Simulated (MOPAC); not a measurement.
# MoHS2ClO (SMILES [OH][Mo](=[S])(=[S])[Cl]): PM7-HH

What is the adiabatic ionisation energy of MoHS2ClO at PM7-HH? 

The calculation is run with MOPAC 23.2.5.

1 further run of the same task is left out (set aside as unsound or not needed).

### Step 1. The structure to begin with

MoHS2ClO: 6 atoms, total charge 0, spin state singlet. SMILES: `[OH][Mo](=[S])(=[S])[Cl]`. All atoms were displaced at random from a relaxed shape. The run starts from this shape.

Bond lengths: O1–Mo2 1.870 Å, Mo2–S3 2.112 Å, Mo2–S4 2.104 Å, Mo2–Cl5 2.228 Å, O1–H6 0.956 Å. Angles: O1–Mo2–S3 108.8°, O1–Mo2–S4 110.3°, O1–Mo2–Cl5 111.2°, S3–Mo2–S4 108.3°, S3–Mo2–Cl5 109.0°, S4–Mo2–Cl5 109.2°, Mo2–O1–H6 119.3°.

### Step 2. A structure relaxation at PM7-HH

input.mop

```
GNORM=0.02 DISP CYCLES=300 MULLIK GRADIENTS PM7-HH AUX(PRECISION=6) THREADS=1
ClHMoOS2
[OH][Mo](=[S])(=[S])[Cl]
O     -0.798160     0.591193     1.158314
Mo     0.304935    -0.118695    -0.174396
S      1.802149    -1.295214     0.738890
S     -0.809199    -1.351109    -1.466024
Cl     1.276623     1.497532    -1.361593
H     -1.744363     0.609814     1.022534
```

Launch:

```sh
mopac input.mop
```

input.out:

```text
MOPAC v23.2.5
PM7-HH CALCULATION RESULTS
[...]
 *  GNORM      - EXIT WHEN GRADIENT NORM DROPS BELOW 0.020
[...]
           Empirical Formula: H O Mo S2 Cl  =     6 atoms
      MOLECULAR POINT GROUP   :   C1
[...]
 CYCLE:     1 TIME:   0.391 TIME LEFT:  2.00D  GRAD.:    79.169 HEAT: -79.19728
[...]
 CYCLE:    34 TIME:   0.008 TIME LEFT:  2.00D  GRAD.:     0.016 HEAT: -91.13325
[...]
     SCF FIELD WAS ACHIEVED
[...]
                              SUM =        -91.13324 KCAL/MOL = FINAL HEAT OF FORMATION
          TOTAL ENERGY            =      -1133.82125 EV
          ELECTRONIC ENERGY       =      -3058.71691 EV
          CORE-CORE REPULSION     =       1924.89567 EV
          COSMO AREA              =        149.47 SQUARE ANGSTROMS
          COSMO VOLUME            =        146.88 CUBIC ANGSTROMS
          GRADIENT NORM           =          0.01582          =       0.00646 PER ATOM
          IONIZATION POTENTIAL    =          9.017902 EV
          HOMO LUMO ENERGIES (EV) =         -9.018 -1.507
          NO. OF FILLED LEVELS    =         16
          MOLECULAR WEIGHT        =        212.5203         POINT GROUP:  Cs
[...]
                             CARTESIAN COORDINATES
   1    O       -0.968227881     0.500861226     1.177514263
   2   Mo        0.221654382    -0.036738644    -0.118142017
   3    S        1.786575179    -1.273594268     0.688248040
   4    S       -0.687728697    -1.363507625    -1.546938492
   5   Cl        1.400155176     1.406705813    -1.481522643
   6    H       -1.584153562     0.656784895     1.850451765
           Empirical Formula: H O Mo S2 Cl  =     6 atoms
      MOLECULAR POINT GROUP   :   Cs
[...]
              NET ATOMIC CHARGES AND DIPOLE CONTRIBUTIONS
  ATOM NO.   TYPE          CHARGE      No. of ELECS.   s-Pop       p-Pop       d-Pop
    1          O          -0.745042        6.7450     1.69748     5.04756
    2         Mo           1.333110        4.6669     0.18667     0.00873     4.47149
    3          S          -0.317866        6.3179     1.93272     4.30513     0.08002
    4          S          -0.317834        6.3178     1.93271     4.30509     0.08004
    5         Cl          -0.359087        7.3591     1.98417     5.37245     0.00246
    6          H           0.406718        0.5933     0.59328
 DIPOLE           X         Y         Z       TOTAL
 POINT-CHG.    -2.303     0.855     2.511     3.513
 HYBRID        -0.137    -0.354     0.165     0.414
 SUM           -2.440     0.502     2.676     3.656
[...]
 * JOB ENDED NORMALLY *
[...]
```

Wall time 3.6 s (1 thread of Intel Xeon 6975P-C (Granite Rapids), shared host).

Step by step:

```tsv
step	energy from the first frame kept (eV)	largest force (eV/Å)
0	0.0000	1.8319
2	-0.1466	1.2680
4	-0.2942	1.0966
6	-0.4116	1.2997
8	-0.4660	0.4433
10	-0.4935	0.5887
12	-0.5039	0.0933
14	-0.5078	0.1314
16	-0.5137	0.1184
18	-0.5155	0.0512
20	-0.5169	0.0383
22	-0.5175	0.0154
24	-0.5176	0.0081
26	-0.5176	0.0063
28	-0.5176	0.0047
30	-0.5176	0.0008
32	-0.5176	0.0015
33	-0.5176	0.0005
```

After the run. Bond lengths: O1–Mo2 1.839 Å, Mo2–S3 2.152 Å, Mo2–S4 2.151 Å, Mo2–Cl5 2.309 Å, O1–H6 0.925 Å. Angles: O1–Mo2–S3 112.0°, O1–Mo2–S4 112.0°, O1–Mo2–Cl5 124.3°, S3–Mo2–S4 101.6°, S3–Mo2–Cl5 102.1°, S4–Mo2–Cl5 102.1°, Mo2–O1–H6 172.7°.

### Step 3. The doublet cation: a structure relaxation at PM7-HH

job.mop

```
PM7-HH CHARGE=1 CYCLES=300 DISP GNORM=0.05 AUX(PRECISION=9) THREADS=1
ClHMoOS2, PM7-HH

O     -0.968228 1     0.500861 1     1.177514 1
Mo     0.221654 1    -0.036739 1    -0.118142 1
S      1.786575 1    -1.273594 1     0.688248 1
S     -0.687729 1    -1.363508 1    -1.546938 1
Cl     1.400155 1     1.406706 1    -1.481523 1
H     -1.584154 1     0.656785 1     1.850452 1
```

Launch:

```sh
mopac job.mop
```

job.out:

```text
MOPAC v23.2.5
PM7-HH CALCULATION RESULTS
[...]
 *  GNORM      - EXIT WHEN GRADIENT NORM DROPS BELOW 0.050
[...]
           Empirical Formula: H O Mo S2 Cl  =     6 atoms
      MOLECULAR POINT GROUP   :   Cs
[...]
 CYCLE:     1 TIME:   0.875 TIME LEFT:  2.00D  GRAD.:    62.327 HEAT:  109.9096
[...]
 CYCLE:    21 TIME:   0.000 TIME LEFT:  2.00D  GRAD.:     0.044 HEAT:  107.6380
[...]
     SCF FIELD WAS ACHIEVED
[...]
                              SUM =        107.63805 KCAL/MOL = FINAL HEAT OF FORMATION
          TOTAL ENERGY            =      -1125.20217 EV
          ELECTRONIC ENERGY       =      -3058.96382 EV
          CORE-CORE REPULSION     =       1933.76165 EV
          COSMO AREA              =        149.21 SQUARE ANGSTROMS
          COSMO VOLUME            =        146.75 CUBIC ANGSTROMS
          GRADIENT NORM           =          0.04449          =       0.01816 PER ATOM
          IONIZATION POTENTIAL    =         14.275688 EV
          ALPHA SOMO LUMO (EV)    =        -14.276 -6.481
          BETA  SOMO LUMO (EV)    =        -14.732 -8.183
          NO. OF ALPHA ELECTRONS  =         16
          NO. OF BETA  ELECTRONS  =         15
          MOLECULAR WEIGHT        =        212.5203         POINT GROUP:  Cs
[...]
                             CARTESIAN COORDINATES
   1    O       -0.962304985     0.472125860     1.170653567
   2   Mo        0.225176014     0.032137898    -0.124258438
   3    S        1.730224379    -1.332137043     0.643371728
   4    S       -0.635059007    -1.416796799    -1.493643602
   5   Cl        1.394848337     1.418138015    -1.475672064
   6    H       -1.589883351     0.662200207     1.855281424
           Empirical Formula: H O Mo S2 Cl  =     6 atoms
      MOLECULAR POINT GROUP   :   Cs
[...]
              NET ATOMIC CHARGES AND DIPOLE CONTRIBUTIONS
  ATOM NO.   TYPE          CHARGE      No. of ELECS.   s-Pop       p-Pop       d-Pop
    1          O          -0.698675        6.6987     1.69707     5.00161
    2         Mo           1.287790        4.7122     0.19804     0.00896     4.50521
    3          S           0.099329        5.9007     1.92989     3.87610     0.09468
    4          S           0.099942        5.9001     1.92985     3.87551     0.09471
    5         Cl          -0.231998        7.2320     1.98423     5.24504     0.00273
    6          H           0.443612        0.5564     0.55639
 DIPOLE           X         Y         Z       TOTAL
 POINT-CHG.    -1.814    -2.271     2.093     3.581
 HYBRID        -0.162    -0.204     0.189     0.322
 SUM           -1.977    -2.475     2.281     3.903
[...]
                    (S**2)  =    0.794399
[...]
 * JOB ENDED NORMALLY *
[...]
```

Run time: 3.6 s. Hardware: 1 thread of Intel Xeon 6975P-C (Granite Rapids), shared host.

The path in brief:

```tsv
step	energy from the first frame kept (eV)	largest force (eV/Å)
0	0.0000	1.9632
1	-0.0242	1.8074
2	-0.0633	0.6346
3	-0.0745	0.4591
4	-0.0831	0.2092
5	-0.0913	0.1971
6	-0.0943	0.4084
7	-0.0977	0.0753
8	-0.0980	0.0358
9	-0.0981	0.0432
10	-0.0983	0.0483
11	-0.0984	0.0178
12	-0.0985	0.0105
13	-0.0985	0.0097
14	-0.0985	0.0064
15	-0.0985	0.0032
16	-0.0985	0.0021
17	-0.0985	0.0014
18	-0.0985	0.0014
19	-0.0985	0.0035
20	-0.0985	0.0013
```

After the run. Bond lengths: O1–Mo2 1.811 Å, Mo2–S3 2.172 Å, Mo2–S4 2.171 Å, Mo2–Cl5 2.262 Å, O1–H6 0.948 Å. Angles: O1–Mo2–S3 110.7°, O1–Mo2–S4 110.7°, O1–Mo2–Cl5 128.1°, S3–Mo2–S4 94.5°, S3–Mo2–Cl5 103.8°, S4–Mo2–Cl5 103.7°, Mo2–O1–H6 177.5°.

### Step 4. Results

Level: PM7-HH.

| quantity | value |
| --- | --- |
| run 1, PM7-HH: total energy at the end | -41.66716 Eh |
| run 1, PM7-HH: dipole moment | 3.66 D |
| run 1, PM7-HH: HOMO energy | -9.02 eV |
| run 1, PM7-HH: LUMO energy | -1.51 eV |
| run 1, PM7-HH: HOMO–LUMO gap | 7.51 eV |
| run 1, PM7-HH: dispersion energy | -2.14 kJ/mol |
| run 1, PM7-HH: heat of formation | -91.1 kcal/mol |
| doublet cation: total energy at the end | -41.35042 Eh |
| doublet cation: HOMO energy (over α and β) | -14.28 eV |
| doublet cation: LUMO energy (over α and β) | -8.18 eV |
| doublet cation: dispersion energy | -2.10 kJ/mol |
| doublet cation: heat of formation | 107.6 kcal/mol |
| doublet cation: ⟨S²⟩ | 0.794 |
| adiabatic ionisation energy (to the doublet cation, no zero-point term) | 8.620 eV |

**Reading.** The adiabatic ionisation energy (to the doublet cation, no zero-point term) is 8.62 eV (199 kcal/mol). The optimisation (run 1, PM7-HH) took 33 steps and changed the energy by -0.518 eV. Mulliken charges (run 1, PM7-HH) run from -0.98 on S4 to +2.98 on Mo2. The optimisation (doublet cation) took 20 steps and changed the energy by -0.099 eV.
